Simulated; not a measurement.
# SiGe2C3: the cost of one run

Program: an electronic-structure code. Level of theory: DFT PBE, scalar-relativistic, plane waves, PAW. These are calculated values, not measurements.

1 further run of the same task is left out (set aside as unsound or not needed).

**1. The starting structure**

It takes space group P6_3mc (No. 186, hexagonal). The conventional cell has a = 3.195 Å, b = 3.195 Å, c = 15.779 Å, α = 90.00°, β = 90.00°, γ = 120.00°. Si (site symmetry 3m) is surrounded by 4 C at 1.90 to 1.94 Å. Around Ge (site symmetry 3m) lie 4 C at 1.97 to 2.00 Å. Ge (site symmetry 3m) is surrounded by 4 C at 1.97 to 2.01 Å. Around C (site symmetry 3m) lie 4 Ge at 1.97 to 2.00 Å. C (site symmetry 3m) is surrounded by 1 Si at 1.90 Å and 3 Ge at 1.97 Å. Around C (site symmetry 3m) lie 3 Si at 1.94 Å and 1 Ge at 2.01 Å.

Structure file:

```cif
data_structure
_symmetry_space_group_name_H-M 'P 1'
_symmetry_Int_Tables_number 1
_cell_length_a 3.1955
_cell_length_b 3.1955
_cell_length_c 15.7790
_cell_angle_alpha 90.000
_cell_angle_beta 90.000
_cell_angle_gamma 120.000
_cell_volume 139.53
loop_
_atom_site_label
_atom_site_type_symbol
_atom_site_fract_x
_atom_site_fract_y
_atom_site_fract_z
_atom_site_occupancy
Si1 Si 0.33333 0.66667 0.50050 1
Si2 Si 0.66667 0.33333 0.00050 1
Ge1 Ge 0.33333 0.66667 0.16480 1
Ge2 Ge 0.33333 0.66667 0.83485 1
Ge3 Ge 0.66667 0.33333 0.33485 1
Ge4 Ge 0.66667 0.33333 0.66480 1
C1 C 0.33333 0.66667 0.29145 1
C2 C 0.33333 0.66667 0.62086 1
C3 C 0.33333 0.66667 0.96254 1
C4 C 0.66667 0.33333 0.12086 1
C5 C 0.66667 0.33333 0.46254 1
C6 C 0.66667 0.33333 0.79145 1
```

The cell was relaxed beforehand at this level, from a generated guess; it needn't be the stable form of this composition. At a tolerance of 0.02 Å it has space group P6_3mc (No. 186); it has 11.63 Å³/atom, an uncorrected energy of +0.25 eV/atom over the elements.

**2. Static run: bands, density of states and charges**

Input file input.yaml:

```yaml
crystal:
  lattice:
    - [3.195457972, 0.0, 0.0]
    - [-1.597728986, 2.7673477804, 0.0]
    - [0.0, 0.0, 15.7789703238]
  atoms:
    - { symbol: Si, position: [0.3333333333, 0.6666666667, 0.5004977135] }
    - { symbol: Si, position: [0.6666666667, 0.3333333333, 0.0004977135] }
    - { symbol: Ge, position: [0.3333333333, 0.6666666667, 0.1648048962] }
    - { symbol: Ge, position: [0.3333333333, 0.6666666667, 0.8348484875] }
    - { symbol: Ge, position: [0.6666666667, 0.3333333333, 0.3348484875] }
    - { symbol: Ge, position: [0.6666666667, 0.3333333333, 0.6648048962] }
    - { symbol: C, position: [0.3333333333, 0.6666666667, 0.2914512336] }
    - { symbol: C, position: [0.3333333333, 0.6666666667, 0.6208590851] }
    - { symbol: C, position: [0.3333333333, 0.6666666667, 0.962538614] }
    - { symbol: C, position: [0.6666666667, 0.3333333333, 0.1208590851] }
    - { symbol: C, position: [0.6666666667, 0.3333333333, 0.462538614] }
    - { symbol: C, position: [0.6666666667, 0.3333333333, 0.7914512336] }
basis:
  ecutwfc: 420
kpoints:
  mp_grid: { grid: [12, 12, 2] }
  band_path:
    path:
      - [[0.0, 0.0, 0.0], [0.5, 0.0, 0.0], [0.33333333, 0.33333333, 0.0], [0.0, 0.0, 0.0], [0.0, 0.0, 0.5], [0.5, 0.0, 0.5], [0.33333333, 0.33333333, 0.5], [0.0, 0.0, 0.5]]
      - [[0.5, 0.0, 0.5], [0.5, 0.0, 0.0]]
      - [[0.33333333, 0.33333333, 0.5], [0.33333333, 0.33333333, 0.0]]
    npoints: 10
hamiltonian:
  xc: pbe
scf:
  occupations: { method: gaussian, width: 0.02 }
  n_extra_bands: 30
output:
  forces: true
  stress: true
  eigenvalues: true
  populations: true
  dos: { projected: true, de: 0.02, nscf_kmesh: { grid: [18, 18, 3] } }
  bader: false
  write_density: true
  write_potential: true
  elf: true
  volumetric_format: npy
```

The run is started by

```
$ dft run input.yaml --threads 1 --pin off --max-ram 2560MiB --backend cpu --events-out ev --progress --plain --runs-dir out
```

**Question.** How long does this run take on 1 thread of Intel Xeon at 2.50GHz (Skylake/Cascade Lake), shared host, and how much memory does it need?

About 5.2 min, with a peak of 0.82 GiB.
